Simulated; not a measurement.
# ZrW: a trial structure relaxed, part 2 of 2

Aim: relax ZrW from this start, CaSi type (Cmcm, No. 63), and see where it ends.

DFT PBE, scalar-relativistic, plane waves, PAW. The steps go on from the part before.

## (4) Full relaxation

File input.yaml:

```yaml
crystal:
  lattice:
    - [2.4224223681, -5.1632025265, 0.0]
    - [2.4224223681, 5.1632025265, 0.0]
    - [0.0, 0.0, 3.2641425907]
  atoms:
    - { symbol: Zr, position: [0.6316920656, 0.3683079344, 0.75] }
    - { symbol: Zr, position: [0.3683079344, 0.6316920656, 0.25] }
    - { symbol: W, position: [0.9086888221, 0.0913111779, 0.75] }
    - { symbol: W, position: [0.0913111779, 0.9086888221, 0.25] }
basis:
  ecutwfc: 420
kpoints:
  mp_grid: { grid: [10, 10, 14] }
hamiltonian:
  xc: pbe
scf:
  occupations: { method: gaussian, width: 0.1 }
output:
  forces: true
  stress: true
  eigenvalues: true
relax:
  adjacent_minimum: "off"
  f_tol: 0.01
  max_steps: 80
  cell: { stress_tol: 0.05 }
```

Run with:

```sh
$ dft run input.yaml --threads 1 --pin off --max-ram 2560MiB --backend cpu --events-out ev --progress --plain --runs-dir out
```

The program printed, cut to the lines that bear on the results:

```text
Warning: RAYON_NUM_THREADS=1 ignored (pool sized by the plan → 1); use --threads N
[...]
Pseudopotentials: kind: paw
Pseudopotential: Zr, paw, valence charge 12, recommended cutoff 420 eV (normal), Zr.paw
Pseudopotential: W, paw, valence charge 14, recommended cutoff 420 eV (normal), W.paw
Functional definition: PBE
[...]
Crystal: 4 atoms, lattice volume = 81.652 Å³
Basis set: ecut = 420 eV, 1587 PW (Γ), exchange–correlation on 80×80×48 points (8 copies of the dense FFT grid, shifted against one another)
Bands: 32, of which v1, the nominal top of the filled ones, is band 26 counted from 1 (25 counted from 0)
Symmetry: 8 space group operations
Space group: Cmcm (ITA 63), of the structure as read, at distance tolerance 4.3e-5 Å
k-points: 248 of 1400
[...]
SCF iter   1: F=—  HF=-29135.911331 eV  |F-HF|=—  |Δ(HF+E_count)|=         —  Δρ=5.61e-3  dr2=3.83e-2  ethr=1.77e-3  ⟨swp⟩=4.1  Hψ=31250  notcnv=0
[...]
  atom   4  W      0.00000000     0.00457589     0.00000000
[...]
--- Stress (GPa, compression-positive) ---
       -0.029325       0.000000       0.000000
        0.000000       0.008052       0.000000
        0.000000       0.000000       0.006808
  P = ⅓ Tr σ = -0.0048 GPa (-0.048 kbar)
--- Band table (eV; the first three rows and the last of 248) ---
[...]
--- Relaxed structure (4 steps of the walk, 4 accepted, 1 SCFs on fresh bases) ---
  F+E_penalty+E_count = -29135.91083954 eV   max|allowed force component| = 4.576e-3 eV/Å   (the final SCF, on the basis selected at the relaxed cell)
  cell:  # Å, volume = 81.7689 Å³
    - [2.4115865234168448, -5.211288000142322, 0.0]
    - [2.4115865234168448, 5.211288000142322, 0.0]
    - [0.0, 0.0, 3.2531956861038833]
  atoms:
    - { symbol: Zr, position: [0.6347278522979409, 0.36527214770205907, 0.7500000000000001] }
    - { symbol: Zr, position: [0.36527214770205907, 0.6347278522979409, 0.25] }
    - { symbol: W, position: [0.9095782735887974, 0.09042172641120261, 0.7500000000000001] }
    - { symbol: W, position: [0.09042172641120261, 0.9095782735887974, 0.25] }
```

Run time: 3.3 min. Hardware: 1 thread of Arm Neoverse V1, shared host; peak memory 0.74 GiB.

The steps of the relaxation:

```
step  E - E(step 1) (eV/cell)  largest force component (eV/Å)  pressure (GPa)  volume (Å³)
   1                   0.0000                          0.1543            0.05        81.65
   2                  -0.0042                          0.1456           -0.02        81.78
   3                  -0.0074                          0.0117            0.00        81.78
   4                  -0.0074                          0.0046            0.00        81.77
   5                  -0.0074                          0.0046            0.00        81.77
```

Step 1 is the start. Step 5 repeats the geometry before it on a plane-wave basis chosen anew for that cell, so its energy need not be comparable with the rows above.

Lengths and angles in the start's conventional setting:

|  | before | after | change |
| --- | --- | --- | --- |
| a (Å) | 4.845 | 4.823 | -0.4 % |
| b (Å) | 10.326 | 10.423 | +0.9 % |
| c (Å) | 3.264 | 3.253 | -0.3 % |
| volume (Å³/atom) | 20.41 | 20.44 | +0.1 % |
| shortest distance (Å) | 2.494 | 2.490 | -0.2 % |
| space group (0.01 Å) | Cmcm | Cmcm | same |

The run keeps the 8 symmetry operations of the start, so it could not have lowered the symmetry.

## (5) The same system, input altered

File input.yaml:

```yaml
crystal:
  lattice:
    - [2.4115865234, -5.2112880001, 0.0]
    - [2.4115865234, 5.2112880001, 0.0]
    - [0.0, 0.0, 3.2531956861]
  atoms:
    - { symbol: Zr, position: [0.6347278523, 0.3652721477, 0.75] }
    - { symbol: Zr, position: [0.3652721477, 0.6347278523, 0.25] }
    - { symbol: W, position: [0.9095782736, 0.0904217264, 0.75] }
    - { symbol: W, position: [0.0904217264, 0.9095782736, 0.25] }
basis:
  ecutwfc: 420
kpoints:
  mp_grid: { grid: [1, 1, 1] }
hamiltonian:
  xc: pbe
scf:
  occupations: { method: gaussian, width: 0.1 }
  max_iter: 100
output:
  forces: true
  eigenvalues: true
  stress: true
```

Run with:

```sh
$ dft run input.yaml --threads 1 --pin off --max-ram 2560MiB --backend cpu --events-out ev --progress --plain --runs-dir out
```

The program printed, cut to the lines that bear on the results:

```text
Warning: RAYON_NUM_THREADS=1 ignored (pool sized by the plan → 1); use --threads N
[...]
Pseudopotentials: kind: paw
Pseudopotential: Zr, paw, valence charge 12, recommended cutoff 420 eV (normal), Zr.paw
Pseudopotential: W, paw, valence charge 14, recommended cutoff 420 eV (normal), W.paw
Functional definition: PBE
[...]
Crystal: 4 atoms, lattice volume = 81.769 Å³
Basis set: ecut = 420 eV, 1587 PW (Γ), exchange–correlation on 80×80×48 points (8 copies of the dense FFT grid, shifted against one another)
Bands: 32, of which v1, the nominal top of the filled ones, is band 26 counted from 1 (25 counted from 0)
Symmetry: 8 space group operations
Space group: Cmcm (ITA 63), of the structure as read, at distance tolerance 4.3e-5 Å
k-points: 1
[...]
SCF iter   1: F=—  HF=-29139.951051 eV  |F-HF|=—  |Δ(HF+E_count)|=         —  Δρ=4.78e-2  dr2=2.05e0  ethr=1.77e-3  ⟨swp⟩=4.0  Hψ=124  notcnv=0
[...]
SCF iter   9: F=-29139.469266 eV  HF=-29139.469266 eV  |F-HF|=4.04e-10  |Δ(HF+E_count)|=   1.32e-8  Δρ=1.39e-6  dr2=1.70e-9  ethr=1.92e-10  ⟨swp⟩=5.0  Hψ=116  notcnv=0
[...]
SCF converged after 9 iterations
Free energy (F): -29139.469266 eV
[...]
E sigma→0 (E₀):  -29139.444498 eV
Entropy (-TS):   -0.049535 eV (-12.384 meV/atom)
Fermi energy:    16.332447 eV
[...]
--- Forces (eV/Å), atoms counted from 1 ---
  atom   1  Zr    -0.00000000     4.91731716     0.00000000
  atom   2  Zr    -0.00000000    -4.91731716     0.00000000
  atom   3  W     -0.00000000    -0.08221248     0.00000000
  atom   4  W      0.00000000     0.08221248     0.00000000
[...]
--- Stress (GPa, compression-positive) ---
      -37.134433       0.000000       0.000000
        0.000000      -2.060059      -0.000000
        0.000000      -0.000000      10.416322
  P = ⅓ Tr σ = -9.5927 GPa (-95.927 kbar)
--- Band table (eV) ---
[...]
```

It took 0.85 s on 1 thread of Arm Neoverse V1, shared host; peak memory 0.29 GiB.

## (6) Can this result be trusted?

The run converged and reported no error. It gives a largest force of 4.9 eV/Å, far from the sound run.

The suspect setting: kpoints.mp_grid.grid is [1, 1, 1]. One k-point can't sample the Brillouin zone of so small a cell.

The way back: set kpoints.mp_grid.grid to [10, 10, 14].

```tsv
run	ending	energy change	pressure (GPa)	gap (eV)	force (eV/Å)	cycles	time
step 4	converged	0	0.0	0.00	0.00	-	3.3 min
altered	converged	-889.6 meV/atom	-9.6	0.18	4.92	9	0.85 s
```

Changing the k-point mesh moves the energy by -889.6 meV/atom, and the pressure goes from 0.0 to -9.6 GPa, a gap of 0.18 eV opens on the mesh and the largest force goes from 0.00 to 4.92 eV/Å. Sampling errors of the energy have no fixed sign. A gap read on a mesh depends on which points the mesh holds, and a coarse mesh shifts the density too.

## (7) Results

This closing draws on all 2 parts. Changes of volume or cell count from the first structure of part 1.

Formation energies count from the elements, computed with the same settings in runs not shown here.

| quantity | value |
| --- | --- |
| cell (conventional) | a = 4.823 Å, b = 10.423 Å, c = 3.253 Å, α = 90.00°, β = 90.00°, γ = 90.00° |
| space group | Cmcm (No. 63) |
| volume | 20.44 Å³/atom |
| gap on the mesh | none (metal) |
| formation energy from the elements | +0.355 eV/atom |

The space group stayed Cmcm, and from the first guess the volume went from 18.78 to 20.44 Å³/atom. The formation energy of +0.36 eV/atom is positive, so the elements lie lower than this structure; another structure of the compound can lie lower. Spin-orbit coupling is left out for W.
